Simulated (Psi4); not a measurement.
# C3H7I (1-iodopropane) at MP2/def2-SVP (core potential)

What is the vertical ionisation energy of C3H7I (1-iodopropane) at MP2/def2-SVP (core potential)? 

Program for the calculation: Psi4 1.11.

## 1. Starting point

C3H7I: 11 atoms, total charge 0, spin state singlet. SMILES: `CCCI`. Geometry: relaxed at PBE0-D4/def2-TZVP.

Bond lengths: C1–C2 1.517 Å, C2–C3 1.510 Å, C3–I4 2.153 Å, C1–H5 1.092 Å, C1–H6 1.092 Å, C1–H7 1.094 Å, C2–H8 1.094 Å, C2–H9 1.098 Å, C3–H10 1.089 Å, C3–H11 1.087 Å. Some angles: C1–C2–C3 114.5°, C2–C3–I4 113.1°, C1–C2–H8 110.4°, C1–C2–H9 109.5°, C3–C2–H8 109.5°, C3–C2–H9 106.4°, C2–C1–H5 110.9°, C2–C1–H6 111.1°, C2–C1–H7 111.1°, C2–C3–H10 112.4°.

## 2. A single-point energy at MP2/def2-SVP (core potential)

File job.inp:

```
memory 1.6 GB

molecule {
  0 1
  C     -0.125200     1.299500    -0.133500
  C      0.263600    -0.096100    -0.582400
  C      0.133400    -1.155500     0.486200
  I     -1.903200    -1.498100     1.094200
  H      0.037200     2.024800    -0.933000
  H     -1.178800     1.342200     0.150800
  H      0.467000     1.614400     0.730200
  H     -0.318100    -0.389200    -1.461100
  H      1.316300    -0.099900    -0.895100
  H      0.654300    -0.885400     1.403800
  H      0.478900    -2.129600     0.148100
  units angstrom
  symmetry c1
}

set reference rhf
set puream true
set e_convergence 1e-09
set d_convergence 1e-08
set scf_type pk
set num_frozen_docc 7
set mp2_type conv

energy('mp2/def2-SVP')
print_variables()
```

On the command line:

```console
$ psi4 -i job.inp -o job.out -n 1
```

job.out, cut to the lines that bear on the results:

```text
[...]
    !!!  WARNING: ECP capability is in beta. Please check occupations closely.  !!!
[...]
  Running in c1 symmetry.
[...]
  Nuclear repulsion =  189.033418188228637
[...]
  Multiplicity = 1
[...]
  Nalpha       = 25
  Nbeta        = 25
[...]
   @RHF iter   2:  -414.22433960280472   -1.43692e-01   2.04200e-03 DIIS/ADIIS
[...]
   @RHF iter  11:  -414.24741072339100   -1.99520e-11   1.08660e-08 DIIS
[...]
	SCSN-MP2 Total Energy (a.u.)       :  -414.48390935902569
[...]
	MP2 Total Energy (a.u.)            :  -414.80520321948080
[...]
```

It took 12 s on 1 thread of Intel Xeon Platinum 8259CL at 2.50GHz (Skylake/Cascade Lake), shared host; peak memory 0.67 GiB.

## 3. The doublet cation, same level

File calc.inp:

```
memory 1600 MB

molecule {
  1 2
  C     -0.125200     1.299500    -0.133500
  C      0.263600    -0.096100    -0.582400
  C      0.133400    -1.155500     0.486200
  I     -1.903200    -1.498100     1.094200
  H      0.037200     2.024800    -0.933000
  H     -1.178800     1.342200     0.150800
  H      0.467000     1.614400     0.730200
  H     -0.318100    -0.389200    -1.461100
  H      1.316300    -0.099900    -0.895100
  H      0.654300    -0.885400     1.403800
  H      0.478900    -2.129600     0.148100
  units angstrom
  symmetry c1
}

set globals {
  basis def2-SVP
  reference uhf
  puream true
  e_convergence 1e-09
  d_convergence 1e-08
  scf_type pk
  num_frozen_docc 7
  mp2_type conv
  maxiter 200
}

E = energy("mp2")
```

On the command line:

```console
$ psi4 calc.inp calc.out -n 1
```

calc.out, cut to the lines that bear on the results:

```text
[...]
    !!!  WARNING: ECP capability is in beta. Please check occupations closely.  !!!
[...]
  Running in c1 symmetry.
[...]
  Nuclear repulsion =  189.033418188228637
[...]
  Multiplicity = 2
[...]
  Nalpha       = 25
  Nbeta        = 24
[...]
   @UHF iter   2:  -413.90999486284488   -1.08472e-01   1.72359e-03 DIIS/ADIIS
[...]
   @UHF iter  41:  -413.93238226691534   -7.02931e-09   1.24071e-07 DIIS
[...]
   @S^2 Observed:                7.596146185E-01
[...]
	SCS-MP2 Total Energy (a.u.)        :  -414.46009461074726
	SOS-MP2 Total Energy (a.u.)        :  -414.41828349177911
	SCSN-MP2 Total Energy (a.u.)       :  -414.15314497597188
[...]
	SOS-PI-MP2 Total Energy (a.u.)     :  -414.49926702910568
[...]
	MP2 Total Energy (a.u.)            :  -414.46273331135706
[...]
```

It took 17 s on 1 thread of Intel Xeon Platinum 8259CL at 2.50GHz (Skylake/Cascade Lake), shared host; peak memory 0.67 GiB.

## 4. Results

At MP2/def2-SVP (core potential), 7 core orbitals frozen:

| quantity | value |
| --- | --- |
| singlet C3H7I: total energy | -414.80520 Eh |
| singlet C3H7I: HOMO energy (Hartree–Fock orbitals) | -9.63 eV |
| singlet C3H7I: LUMO energy (Hartree–Fock orbitals) | 3.17 eV |
| singlet C3H7I: HOMO–LUMO gap (Hartree–Fock orbitals) | 12.80 eV |
| singlet C3H7I: correlation energy (7 core orbitals frozen) | -557.8 mEh |
| doublet cation: total energy | -414.46273 Eh |
| doublet cation: HOMO energy (Hartree–Fock orbitals) (highest over α and β) | -16.60 eV |
| doublet cation: LUMO energy (Hartree–Fock orbitals) (lowest over α and β) | -7.56 eV |
| doublet cation: correlation energy (7 core orbitals frozen) | -530.4 mEh |
| doublet cation: ⟨S²⟩ | 0.760 |
| vertical ionisation energy (to the doublet cation) | 9.319 eV |

Removing an electron at fixed nuclei costs 9.32 eV (899 kJ/mol).
